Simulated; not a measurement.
# Cl on a two-dimensional sheet of ZrSe₂ of the 1H type: a probe moved over the surface at fixed height, part 4 of 4

Aim: map the energy of Cl on a two-dimensional sheet of ZrSe₂ of the 1H type (3 atoms of substrate and one adsorbate in a 1 × 1 cell) over two coordinates, and find its wells, ridges and stiffness.

DFT PBE+D3(BJ), scalar-relativistic, plane waves, PAW. The steps go on from the part before.

## Step 10: The run at (2/6, 1/6) of the map's two axes

File input.yaml:

```yaml
crystal:
  lattice:
    - [3.6643111486, 0.0, 0.0]
    - [-1.8321555743, 3.1733865421, 0.0]
    - [0.0, 0.0, 20.7858893455]
  atoms:
    - { symbol: Zr, position: [0.0, 0.0, 0.2738850659] }
    - { symbol: Se, position: [0.3333333333, 0.6666666667, 0.35533189] }
    - { symbol: Se, position: [0.3333333333, 0.6666666667, 0.1924382418] }
    - { symbol: Cl, position: [0.6666666667, 0.8333333333, 0.5189043955], spin: 1.0 }
basis:
  ecutwfc: 420
kpoints:
  mp_grid: { grid: [9, 9, 1] }
hamiltonian:
  xc: pbe
  pseudopotentials: { kind: paw, paw: { folder: soft_1 } }
  dispersion: d3bj
scf:
  occupations: { method: gaussian, width: 0.05 }
output:
  forces: true
  eigenvalues: true
  populations: true
magnetization:
  spin_polarized: true
efield:
  axis: 3
  dipole_correction: true
  ramp_width: 0.04
```

Run with:

```
$ dft run input.yaml --threads 1 --pin off --max-ram 3072MiB --backend cpu --events-out ev --progress --plain --runs-dir out
```

Log:

```text
Warning: RAYON_NUM_THREADS=1 ignored (pool sized by the plan → 1); use --threads N
Engine: dft, x86_64-unknown-linux-gnu
Pseudopotentials: kind: paw
Pseudopotential: Zr, paw, valence charge 12, recommended cutoff 420 eV (normal), <dir>
Pseudopotential: Se, paw, valence charge 16, recommended cutoff 420 eV (normal), <dir>
Pseudopotential: Cl, paw, valence charge 7, recommended cutoff 420 eV (normal), <dir>
Functional definition: PBE
  parameter kappa = 0.804
  parameter beta = 0.06672455060314922
  exchange = pbe_x(kappa = kappa, mu = beta*pi^2/3)
  correlation = pbe_c(beta = beta)
Crystal: 4 atoms, lattice volume = 241.704 Å³
Basis set: ecut = 420 eV, 4701 PW (Γ), exchange–correlation on 50×50×288 points (8 copies of the dense FFT grid, shifted against one another)
Bands: 32, of which v1, the nominal top of the filled ones, is band 26 counted from 1 (25 counted from 0)
Symmetry: 2 space group operations
k-points: 25 of 81 (time reversal used)
Non-local potential: Zr, projectors of the file, l = 0: 3, l = 1: 2, l = 2: 2, l = 3: 1
Non-local potential: Se, projectors of the file, l = 0: 2, l = 1: 2, l = 2: 3, l = 3: 1
Non-local potential: Cl, projectors of the file, l = 0: 2, l = 1: 2, l = 2: 1
PAW form: soft (Blöchl's): semilocal exchange-correlation on the pseudo side does not see the compensation charge
PAW one-centre angular grid: Zr, 590 points (default); XC on 64 Gauss nodes
PAW one-centre angular grid: Se, 590 points (default); XC on 64 Gauss nodes
PAW one-centre angular grid: Cl, 110 points (default); XC on 64 Gauss nodes
Starting moments: Σ|m| = 1 μB on 1 of 4 sites
Initial wavefunctions: pseudopotential atomic-orbital guess
Functional: x = pbe(κ = 0.804, μ = 0.2195149727645171), c = pbe(β = 0.06672455060314922)
SCF iter   1: F=—  HF=-16205.507733 eV  |F-HF|=—  |Δ(HF+E_count)|=         —  Δρ=1.12e-2 (↑1.04e-2 ↓1.12e-2)  dr2=2.13e0  dr2_m=2.05e-2  M=0.914 μB ∫|m|=0.919 μB  β_m=1.00  ethr=3.10e-3  p=0.000 e·Å  D=4.72e-6 V/Å  ΔV_dip=-0.00 eV  dr2_dipole=4.67e-1  V_vac-E_F(+/−)=7.45/7.45 eV  ⟨swp⟩=7.5  Hψ=7292  notcnv=0  defer=3
Mixer restart at iter 1: flushing history
efield: sawtooth ramp at fractional position 0.8357 (placed from the atoms, in the widest stretch of the axis that holds none; the zero of the levels goes with the place), width 0.0400; the density the first Hamiltonian is built on has a dipole p = 0.000 e·Å; the dipole correction subtracts the counter field D = 4.72e-6 V/Å, which shifts the + side's vacuum level by -0.00 eV against the − side's; the planar-averaged density in the ramp window peaks in size at 7.5e-6 e/Å³
preconditioner: auto → LDOS  [metal: Δε(μ)=0.008 eV  Ē_g=8.464 eV  σ=0.050 eV  W_gap=0.09  n_scr=42 (ndim 8)  ℏωp=11.5 eV  f_vac=0.526  D(μ)=8.23/eV (n_scr^D=70)]
spin=Collinear: LDOS preconditioning applied to the charge; magnetization (m = ρ↑ − ρ↓) channel mixes plain (no charge-response kernel on spin).
SCF iter   2: F=—  HF=-16205.267379 eV  |F-HF|=—  |Δ(HF+E_count)|=   2.40e-1  Δρ=7.14e-3 (↑6.80e-3 ↓7.14e-3)  dr2=1.10e0  dr2_m=2.41e-3  M=0.934 μB ∫|m|=0.949 μB  β_m=0.52  ethr=3.10e-3  p=-0.019 e·Å  D=-1.43e-2 V/Å  ΔV_dip=0.30 eV  dr2_dipole=4.00e-1  V_vac-E_F(+/−)=7.53/7.23 eV  ⟨swp⟩=2.0  Hψ=2256  notcnv=0  defer=50
density mixer auto → msr1: a metal under ldos (density of states about μ 1.41 of a free-electron gas's, 42 screened modes)
SCF iter   3: F=—  HF=-16205.119018 eV  |F-HF|=—  |Δ(HF+E_count)|=   1.48e-1  Δρ=3.10e-3 (↑2.89e-3 ↓3.10e-3)  dr2=1.04e-1  dr2_m=1.26e-2  M=0.997 μB ∫|m|=1.043 μB  β_m=0.69  ethr=2.15e-3  p=-0.076 e·Å  D=-5.69e-2 V/Å  ΔV_dip=1.18 eV  dr2_dipole=7.41e-2  V_vac-E_F(+/−)=7.84/6.66 eV  ⟨swp⟩=2.0  Hψ=2357  notcnv=0  defer=50
SCF iter   4: F=—  HF=-16205.132586 eV  |F-HF|=—  |Δ(HF+E_count)|=   1.36e-2  Δρ=1.05e-3 (↑8.22e-4 ↓1.05e-3)  dr2=7.30e-3  dr2_m=1.22e-3  M=0.999 μB ∫|m|=1.041 μB  β_m=0.75  ethr=2.04e-4  p=-0.119 e·Å  D=-8.89e-2 V/Å  ΔV_dip=1.85 eV  dr2_dipole=3.24e-3  V_vac-E_F(+/−)=8.13/6.28 eV  ⟨swp⟩=2.1  Hψ=2515  notcnv=0  defer=50
SCF iter   5: F=—  HF=-16205.134313 eV  |F-HF|=—  |Δ(HF+E_count)|=   1.73e-3  Δρ=3.98e-4 (↑2.58e-4 ↓3.98e-4)  dr2=2.54e-3  dr2_m=6.47e-5  M=0.998 μB ∫|m|=1.031 μB  β_m=0.74  ethr=1.43e-5  p=-0.134 e·Å  D=-1.01e-1 V/Å  ΔV_dip=2.09 eV  dr2_dipole=1.54e-5  V_vac-E_F(+/−)=8.22/6.13 eV  ⟨swp⟩=2.0  Hψ=2679  notcnv=0  defer=50
SCF iter   6: F=—  HF=-16205.134059 eV  |F-HF|=—  |Δ(HF+E_count)|=   2.55e-4  Δρ=1.74e-4 (↑1.74e-4 ↓1.47e-4)  dr2=1.27e-3  dr2_m=8.68e-6  M=0.996 μB ∫|m|=1.025 μB  β_m=0.70  ethr=4.98e-6  p=-0.137 e·Å  D=-1.02e-1 V/Å  ΔV_dip=2.13 eV  dr2_dipole=1.62e-5  V_vac-E_F(+/−)=8.23/6.10 eV  ⟨swp⟩=3.0  Hψ=2947  notcnv=0  defer=50
SCF iter   7: F=—  HF=-16205.134001 eV  |F-HF|=—  |Δ(HF+E_count)|=   5.72e-5  Δρ=8.34e-5 (↑8.34e-5 ↓7.65e-5)  dr2=1.58e-4  dr2_m=3.44e-6  M=0.994 μB ∫|m|=1.021 μB  β_m=0.70  ethr=2.50e-6  p=-0.138 e·Å  D=-1.03e-1 V/Å  ΔV_dip=2.14 eV  dr2_dipole=2.38e-6  V_vac-E_F(+/−)=8.23/6.08 eV  ⟨swp⟩=1.7  Hψ=1692  notcnv=0  defer=50
SCF iter   8: F=—  HF=-16205.133988 eV  |F-HF|=—  |Δ(HF+E_count)|=   1.35e-5  Δρ=3.99e-5 (↑3.99e-5 ↓3.39e-5)  dr2=3.85e-5  dr2_m=1.18e-6  M=0.994 μB ∫|m|=1.019 μB  β_m=0.75  ethr=3.09e-7  p=-0.139 e·Å  D=-1.04e-1 V/Å  ΔV_dip=2.16 eV  dr2_dipole=2.21e-7  V_vac-E_F(+/−)=8.23/6.07 eV  ⟨swp⟩=2.1  Hψ=2706  notcnv=0  defer=50
SCF iter   9: F=—  HF=-16205.133985 eV  |F-HF|=—  |Δ(HF+E_count)|=   2.96e-6  Δρ=2.32e-5 (↑1.08e-5 ↓2.32e-5)  dr2=7.83e-6  dr2_m=3.79e-7  M=0.994 μB ∫|m|=1.018 μB  β_m=0.74  ethr=7.54e-8  p=-0.139 e·Å  D=-1.04e-1 V/Å  ΔV_dip=2.16 eV  dr2_dipole=2.23e-6  V_vac-E_F(+/−)=8.23/6.06 eV  ⟨swp⟩=2.4  Hψ=1975  notcnv=0  defer=50
SCF iter  10: F=—  HF=-16205.133985 eV  |F-HF|=—  |Δ(HF+E_count)|=   2.26e-7  Δρ=9.70e-6 (↑6.89e-6 ↓9.70e-6)  dr2=2.76e-6  dr2_m=6.23e-8  M=0.994 μB ∫|m|=1.018 μB  β_m=0.87  ethr=1.54e-8  p=-0.139 e·Å  D=-1.04e-1 V/Å  ΔV_dip=2.16 eV  dr2_dipole=8.87e-7  V_vac-E_F(+/−)=8.22/6.06 eV  ⟨swp⟩=1.5  Hψ=1733  notcnv=0  defer=50
SCF iter  11: F=—  HF=-16205.133985 eV  |F-HF|=—  |Δ(HF+E_count)|=   8.38e-8  Δρ=4.14e-6 (↑2.17e-6 ↓4.14e-6)  dr2=1.61e-7  dr2_m=5.83e-9  M=0.994 μB ∫|m|=1.019 μB  β_m=0.77  ethr=5.41e-9  p=-0.139 e·Å  D=-1.04e-1 V/Å  ΔV_dip=2.16 eV  dr2_dipole=7.88e-9  V_vac-E_F(+/−)=8.22/6.06 eV  ⟨swp⟩=2.0  Hψ=1944  notcnv=0  defer=50
SCF iter  12: F=-16205.133985 eV  HF=-16205.133985 eV  |F-HF|=2.48e-8  |Δ(HF+E_count)|=   1.97e-8  Δρ=1.11e-6 (↑1.11e-6 ↓1.04e-6)  dr2=3.77e-8  dr2_m=2.89e-10  M=0.994 μB ∫|m|=1.019 μB  ethr=1.96e-10  p=-0.139 e·Å  D=-1.04e-1 V/Å  ΔV_dip=2.16 eV  dr2_dipole=9.90e-9  V_vac-E_F(+/−)=8.22/6.06 eV  ⟨swp⟩=12.3  Hψ=7658  notcnv=0
SCF 1 converged in 12 iterations: F = -16205.133985 eV  dr2 = 3.77e-8
SCF converged after 12 iterations
Magnetization: 0.9938 μB (25.9969 up, 25.0031 down)
Absolute magnetization: 1.0169 μB (∫|ρ↑−ρ↓|, with the PAW one-centre terms)
Spin contamination: 0.0031 ħ² per cell (⟨S²⟩ above its minimum at these occupations)
Per-site moments (μB) at R_I (Å): [(-0.004625420346463416, 1.1176989555359296), (0.04084342740585442, 1.1176989555359296), (0.03466643570550419, 1.1176989555359298), (0.8743196732666123, 1.4688088410987443)]
Free energy (F): -16205.133985 eV
Harris-Foulkes:  -16205.133985 eV  (|F-HF|=2.48e-8)
Internal energy: -16205.129529 eV  (E = F + TS)
E sigma→0 (E₀):  -16205.131757 eV
Entropy (-TS):   -0.004456 eV (-1.114 meV/atom)
Fermi energy:    -1.521126 eV
Dipole field:    D = -0.104144 V/Å  (p = -0.139110 e·Å, saw-weighted, corrected)
Work function:   Φ+ = 8.2250 eV   Φ− = 6.0602 eV
Levels:          The Fermi level and band energies are counted from a zero that moves with the ramp; work functions are not
--- Per-component energies (eV) ---
  E_band       = -1365.751462
  E_kinetic    = 686.693697
  E_local      = -35082.875422  (includes V_loc(G=0)·N_el)
  E_nonlocal   = -603.917781
  E_hartree    = 17295.043417
  E_xc         = -430.743078
  E_vxc        = -477.629862  (∫ρ·V_xc dr)
  E_paw        = -7882.462961  (= ΣΔE_a)
  E_vpaw       = -472.821607  (= ΣTr[D̂ρ^β])
  E_aug_tail   = -0.000661  (compensation charges beyond the density's cutoff)
  E_efield     = 0.007244  (sawtooth field / dipole correction)
  E_vefield    = -5.302020  (∫n·V_field dr)
  E_ewald      = 9814.132406
  E_disp       = -1.006391  (pairwise vdW)
  E_smearing   = -0.004456  (= −TS)
  E_closure    = 0.000000  (closes the sum)
  Σ components = -16205.133985   (vs F -16205.133985, Δ=0.00e0)
--- Forces (eV/Å), atoms counted from 1 ---
  atom   1  Zr    -0.01244696    -0.00718626     0.23023167
  atom   2  Se    -0.01726193    -0.00996618    -0.07513681
  atom   3  Se     0.01778124     0.01026600    -0.03950346
  atom   4  Cl     0.01192802     0.00688665    -0.11555353
  max |Σ_I F_I| component: 3.79e-5 eV/Å
--- Band table (eV; the first three rows and the last of 50) ---
  k-point 0 ↑: bands = ["-50.3209", "-47.9926", "-47.9891", "-47.9874", "-47.9856", "-47.9856", "-47.9842", "-47.9832", "-47.9721", "-47.9720", "-47.9651", "-28.3335", "-28.2776", "-28.2730", "-15.0231", "-14.2110", "-13.2871", "-5.4689", "-2.8783", "-2.8286", "-2.8159", "-2.0629", "-2.0446", "-1.9296", "-1.9248", "-1.8319", "0.3935", "1.9647", "1.9669", "2.0744", "2.0760", "2.9442"]
  k-point 1 ↑: bands = ["-50.3190", "-47.9924", "-47.9890", "-47.9874", "-47.9855", "-47.9855", "-47.9842", "-47.9832", "-47.9721", "-47.9720", "-47.9651", "-28.3265", "-28.3038", "-28.2826", "-14.9892", "-14.1035", "-13.2522", "-5.3137", "-3.2596", "-2.9181", "-2.7241", "-2.3788", "-2.2619", "-2.1403", "-2.0993", "-1.6315", "0.1703", "1.8281", "1.9481", "1.9753", "2.2444", "3.6386"]
  k-point 2 ↑: bands = ["-50.3141", "-47.9922", "-47.9889", "-47.9872", "-47.9853", "-47.9852", "-47.9840", "-47.9831", "-47.9721", "-47.9719", "-47.9649", "-28.3774", "-28.3089", "-28.2987", "-14.9014", "-13.8195", "-13.1597", "-4.9431", "-4.0900", "-3.3981", "-2.8146", "-2.6040", "-2.5353", "-2.4520", "-2.2027", "-1.7288", "-0.4096", "1.8231", "1.9010", "2.0860", "2.8147", "4.6847"]
  k-point 24 ↓: bands = ["-50.3073", "-47.9863", "-47.9842", "-47.9818", "-47.9813", "-47.9791", "-47.9766", "-47.9742", "-47.9656", "-47.9648", "-47.9567", "-28.5199", "-28.3518", "-28.2734", "-13.7641", "-13.1183", "-12.8972", "-5.3797", "-4.6472", "-4.0795", "-3.2651", "-2.6929", "-2.5298", "-2.2456", "-1.6339", "-1.4819", "-0.6158", "1.9257", "2.4192", "3.0345", "3.3973", "4.9054"]
--- Löwdin populations: 4 sites ---
  site symbol       q [e]    m [muB]
     0     Zr     11.3270    -0.0130
     1     Se     16.1734     0.0575
     2     Se     16.2662     0.0545
     3     Cl      7.0806     0.8951
  spilling = 0.002998 (of n_electrons = 51.000000)
```

It took 31 s on 1 thread of Intel Xeon 6975P-C (Granite Rapids), shared host; peak memory 0.65 GiB.

From the log: work function 8.22 eV (top face), 6.06 eV (bottom face); dipole along +c -0.139 e·Å per cell.

## Step 11: Grid point (1/6, 4/6) of the map's two axes

input.yaml: that of step 10 with these lines changed.

```diff
@@ -9,3 +9,3 @@
     - { symbol: Se, position: [0.3333333333, 0.6666666667, 0.1924382418] }
-    - { symbol: Cl, position: [0.6666666667, 0.8333333333, 0.5189043955], spin: 1.0 }
+    - { symbol: Cl, position: [0.5, 1.3333333333, 0.5189043955], spin: 1.0 }
 basis:
```

Run with:

```
$ dft run input.yaml --threads 1 --pin off --max-ram 3072MiB --backend cpu --events-out ev --progress --plain --runs-dir out
```

Log:

```text
[... 43 lines left out ...]
SCF 1 converged in 12 iterations: F = -16205.144989 eV  dr2 = 1.85e-8
SCF converged after 12 iterations
Magnetization: 0.9772 μB (25.9886 up, 25.0114 down)
Absolute magnetization: 0.9989 μB (∫|ρ↑−ρ↓|, with the PAW one-centre terms)
Spin contamination: 0.0048 ħ² per cell (⟨S²⟩ above its minimum at these occupations)
Per-site moments (μB) at R_I (Å): [(-0.003944440420603133, 1.1176989554814551), (0.03269618215804118, 1.1176989554814551), (0.027918737653937663, 1.1176989554814558), (0.8834184540567873, 1.5115283487975)]
Free energy (F): -16205.144989 eV
Harris-Foulkes:  -16205.144989 eV  (|F-HF|=1.56e-8)
Internal energy: -16205.141172 eV  (E = F + TS)
E sigma→0 (E₀):  -16205.143080 eV
Entropy (-TS):   -0.003817 eV (-0.954 meV/atom)
Fermi energy:    -1.558881 eV
Dipole field:    D = -0.103202 V/Å  (p = -0.137851 e·Å, saw-weighted, corrected)
Work function:   Φ+ = 8.2511 eV   Φ− = 6.1060 eV
Levels:          The Fermi level and band energies are counted from a zero that moves with the ramp; work functions are not
--- Per-component energies (eV) ---
  E_band       = -1365.510585
  E_kinetic    = 686.597438
  E_local      = -35079.811734  (includes V_loc(G=0)·N_el)
  E_nonlocal   = -603.935505
  E_hartree    = 17293.653647
  E_xc         = -430.708098
  E_vxc        = -477.580704  (∫ρ·V_xc dr)
  E_paw        = -7882.458215  (= ΣΔE_a)
  E_vpaw       = -472.815992  (= ΣTr[D̂ρ^β])
  E_aug_tail   = -0.000674  (compensation charges beyond the density's cutoff)
  E_efield     = 0.007113  (sawtooth field / dipole correction)
  E_vefield    = -5.254163  (∫n·V_field dr)
  E_ewald      = 9812.522380
  E_disp       = -1.007523  (pairwise vdW)
  E_smearing   = -0.003817  (= −TS)
  E_closure    = -0.000000  (closes the sum)
  Σ components = -16205.144989   (vs F -16205.144989, Δ=0.00e0)
--- Forces (eV/Å), atoms counted from 1 ---
  atom   1  Zr    -0.01144571     0.00366601     0.22781187
  atom   2  Se    -0.00417286     0.00286744    -0.04621538
  atom   3  Se     0.00694597    -0.00382361    -0.04116937
  atom   4  Cl     0.00867199    -0.00270942    -0.14039761
  max |Σ_I F_I| component: 2.95e-5 eV/Å
--- Band table (eV; the first three rows and the last of 82) ---
  k-point 0 ↑: bands = ["-50.3172", "-47.9803", "-47.9799", "-47.9756", "-47.9729", "-47.9685", "-47.9662", "-47.9661", "-47.9653", "-47.9639", "-47.9585", "-28.3298", "-28.2722", "-28.2701", "-15.0517", "-14.1977", "-13.2720", "-5.4500", "-2.8338", "-2.8184", "-2.8066", "-2.1145", "-2.0884", "-1.9155", "-1.9130", "-1.8587", "0.3928", "1.9736", "1.9752", "2.0851", "2.0867", "2.9541"]
  k-point 1 ↑: bands = ["-50.3152", "-47.9802", "-47.9798", "-47.9755", "-47.9728", "-47.9684", "-47.9662", "-47.9660", "-47.9653", "-47.9638", "-47.9584", "-28.3228", "-28.3011", "-28.2770", "-15.0177", "-14.0902", "-13.2371", "-5.2942", "-3.2491", "-2.8721", "-2.7151", "-2.3807", "-2.3171", "-2.1446", "-2.1259", "-1.6404", "0.1723", "1.8347", "1.9588", "1.9836", "2.2544", "3.6476"]
  k-point 2 ↑: bands = ["-50.3103", "-47.9800", "-47.9795", "-47.9753", "-47.9726", "-47.9684", "-47.9662", "-47.9659", "-47.9653", "-47.9637", "-47.9583", "-28.3747", "-28.3050", "-28.2932", "-14.9298", "-13.8061", "-13.1445", "-4.9231", "-4.0771", "-3.3775", "-2.8539", "-2.5894", "-2.5199", "-2.4452", "-2.2466", "-1.7462", "-0.4025", "1.8315", "1.9072", "2.0899", "2.8245", "4.6913"]
  k-point 40 ↓: bands = ["-50.3049", "-47.9769", "-47.9765", "-47.9708", "-47.9692", "-47.9617", "-47.9607", "-47.9601", "-47.9598", "-47.9561", "-47.9517", "-28.4887", "-28.3401", "-28.2763", "-13.8238", "-13.2393", "-12.9318", "-5.1742", "-4.3984", "-4.1403", "-3.2218", "-2.5538", "-2.4883", "-2.1694", "-1.7001", "-1.4337", "-0.7347", "1.9370", "2.2329", "2.7250", "3.5048", "5.4746"]
--- Löwdin populations: 4 sites ---
  site symbol       q [e]    m [muB]
     0     Zr     11.3251    -0.0108
     1     Se     16.1758     0.0460
     2     Se     16.2667     0.0440
     3     Cl      7.0795     0.8983
  spilling = 0.002998 (of n_electrons = 51.000000)
```

It took 48 s on 1 thread of Intel Xeon 6975P-C (Granite Rapids), shared host; peak memory 0.78 GiB.

From the log: work function 8.25 eV (top face), 6.11 eV (bottom face); dipole along +c -0.138 e·Å per cell.

## Step 12: The map

10 points were computed, 26 more follow by symmetry. Energies in meV, from the lowest computed point:

```csv
"position of Cl4 along the second surface vector, from above Se2 ↓, position of Cl4 along the first surface vector, from above Se2 →",0/6,1/6,2/6,3/6,4/6,5/6
5/6,19.6,10.2,2.7,2.7,10.2,19.6
4/6,9.5,2.7,0.0,2.7,9.5,13.7
3/6,4.9,2.7,2.7,4.9,7.7,7.7
2/6,9.5,10.2,9.5,7.7,6.7,7.7
1/6,19.6,19.6,13.7,7.7,7.7,13.7
0/6,25.4,19.6,9.5,4.9,9.5,19.6
```

On the same grid, magnetic moment (μB per cell):

```
position of Cl4 along the second surface vector, from above Se2 ↓, position of Cl4 along the first surface vector, from above Se2 →    0/6    1/6    2/6    3/6    4/6    5/6
                                                                                                                                5/6  0.999  0.994  0.977  0.977  0.994  0.999
                                                                                                                                4/6  0.990  0.977  0.967  0.977  0.990  0.994
                                                                                                                                3/6  0.976  0.977  0.977  0.976  0.974  0.974
                                                                                                                                2/6  0.990  0.994  0.990  0.974  0.964  0.974
                                                                                                                                1/6  0.999  0.999  0.994  0.974  0.974  0.994
                                                                                                                                0/6  1.000  0.999  0.990  0.976  0.990  0.999
```

Energy (meV) at eleven even steps along the easiest path on the interpolated surface, from (2/6, 4/6) of the map's two axes: 0.0, 2.2, 5.8, 6.8, 6.8, 6.7, 6.0, 4.5, 2.5, 0.8, 0.0.

## Step 13: What came out

What follows sums up all 4 parts.

| quantity | value |
| --- | --- |
| lowest point | a threefold hollow, (2/6, 4/6) of the map's two axes |
| highest computed point | (0/6, 0/6) of the map's two axes, 25.4 meV above the lowest |
| magnetic moment (μB per cell) | 0.964 at (4/6, 2/6) of the map's two axes to 1.000 at (0/6, 0/6) of the map's two axes; 0.967 at the lowest point |
| time for all points | 5.7 min on 1 thread, shared host |
| step 4, run with symmetry.detect false, lower_state_search light (against step 3) | 0.0 meV/atom |

In words: The lowest computed point is at a threefold hollow, (2/6, 4/6) of the map's two axes. The highest computed point, the top site over a surface Se atom, (0/6, 0/6) of the map's two axes, lies 25.4 meV above the lowest. On the interpolated surface the easiest way out of the lowest well to its copy in the next cell or period passes a barrier of about 6.8 meV. The host is rigid and the atom is kept to this plane, so wells and barriers of the map are not those of diffusion.
